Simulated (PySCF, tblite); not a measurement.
# C6H13AsSi: geometry, infrared bands and NMR shifts

What infrared bands and NMR shifts should C6H13AsSi (`C#CC[SiH2]C[As](C)C`) show?

The runs use tblite 0.8.0 and PySCF 2.14.0, with density-fitted response routines of our own; the level of theory stands in each step. All values are computed, except where a source is named. Atoms are numbered from 0 throughout.

## Step 1: Starting geometry

21 atoms, charge 0, multiplicity 1; geometry from: force field or distance geometry start.

Bonds of the start (Å): C0–C1 1.22, C1–C2 1.45, C2–Si3 1.86, Si3–C4 1.86, C4–As5 1.97, As5–C6 1.98, As5–C7 1.96, C0–H8 1.06, C2–H9 1.12, C2–H10 1.09, Si3–H11 1.46, Si3–H12 1.49, C4–H13 1.13, C4–H14 1.10, C6–H15 1.13, C6–H16 1.08, C6–H17 1.11, C7–H18 1.11, C7–H19 1.12, C7–H20 1.10.

## Step 2: Relaxing the molecule with GFN2-xTB

What the job is given:

```
{"job": {"kind": "relax", "xc": "GFN2-xTB", "basis": "xTB"}, "charge": 0, "multiplicity": 1}
C      3.970300    -1.303700    -1.268000
C      3.186900    -0.460600    -0.868000
C      2.281300     0.550800    -0.352500
Si     1.352700    -0.146100     1.097500
C     -0.259200     0.775600     1.198400
As    -1.409800     0.455100    -0.365500
C     -3.119900     1.374100     0.035100
C     -1.724700    -1.453600    -0.677100
H      4.640400    -2.046300    -1.630900
H      1.547600     0.786200    -1.171000
H      2.770500     1.491500    -0.114900
H      2.124600    -0.025500     2.328300
H      1.128800    -1.585400     0.785800
H      0.032700     1.866700     1.129300
H     -0.767200     0.670400     2.162800
H     -3.555700     0.829900     0.925900
H     -3.789000     1.235900    -0.802600
H     -2.929500     2.433100     0.293700
H     -1.450800    -1.715100    -1.720900
H     -2.825400    -1.612200    -0.567500
H     -1.213500    -2.103900     0.045500
```

The run is started by

```
OMP_NUM_THREADS=1 python probes_run.py task.json out
```

The driver reads the jobs from task.json and runs them one after another.

**Question.** This job is followed by: GFN2-xTB harmonic vibrations, gas phase; GIAO PBE0/pcSseg-1 NMR shielding, non-relativistic, gas phase. Predict these results of the whole session: strongest single infrared mode (GFN2-xTB); zero-point energy (GFN2-xTB); 13C shifts against TMS (PBE0/pcSseg-1, means over atoms taken as alike); 1H shifts against TMS (PBE0/pcSseg-1, means over atoms taken as alike); 29Si shifts against TMS (PBE0/pcSseg-1); 75As shifts against AsH3 (PBE0/pcSseg-1).

As calculated:

```
                                                               quantity                             value
                              strongest single infrared mode (GFN2-xTB)             2191 cm⁻¹, 400 km/mol
                                           zero-point energy (GFN2-xTB)                    100.5 kcal/mol
13C shifts against TMS (PBE0/pcSseg-1, means over atoms taken as alike)   85.6, 72.6, 16.9, 14.0, 2.5 ppm
 1H shifts against TMS (PBE0/pcSseg-1, means over atoms taken as alike)  4.40, 1.93, 1.23, 0.98, 0.52 ppm
                                29Si shifts against TMS (PBE0/pcSseg-1)                         -38.9 ppm
                               75As shifts against AsH3 (PBE0/pcSseg-1)                           547 ppm
```

In words: The optimisation took 146 steps and gained 0.899 eV; among the close pairs (by a distance rule), C2–Si3 changed most, from 1.858 to 1.914 Å. No mode is imaginary among the 57: a minimum at this level. The strongest single mode, at 2191 cm⁻¹, moves mainly H12. GFN2-xTB is a fitted tight-binding method: band positions and strengths are rough. Its intensities can rank the bands wrongly. At PBE0/pcSseg-1: The widest tensor belongs to C1: span 297 ppm, with a paramagnetic part of -153 ppm. Spin-orbit coupling is left out, which matters for shieldings and couplings at and beside the heavy atoms.

Wall times with 21 atoms in the input: PBE0/pcSseg-1 NMR shielding in PySCF, 2.1 min, on one thread of Intel Xeon at 2.5 GHz. The hosts were shared with other jobs.
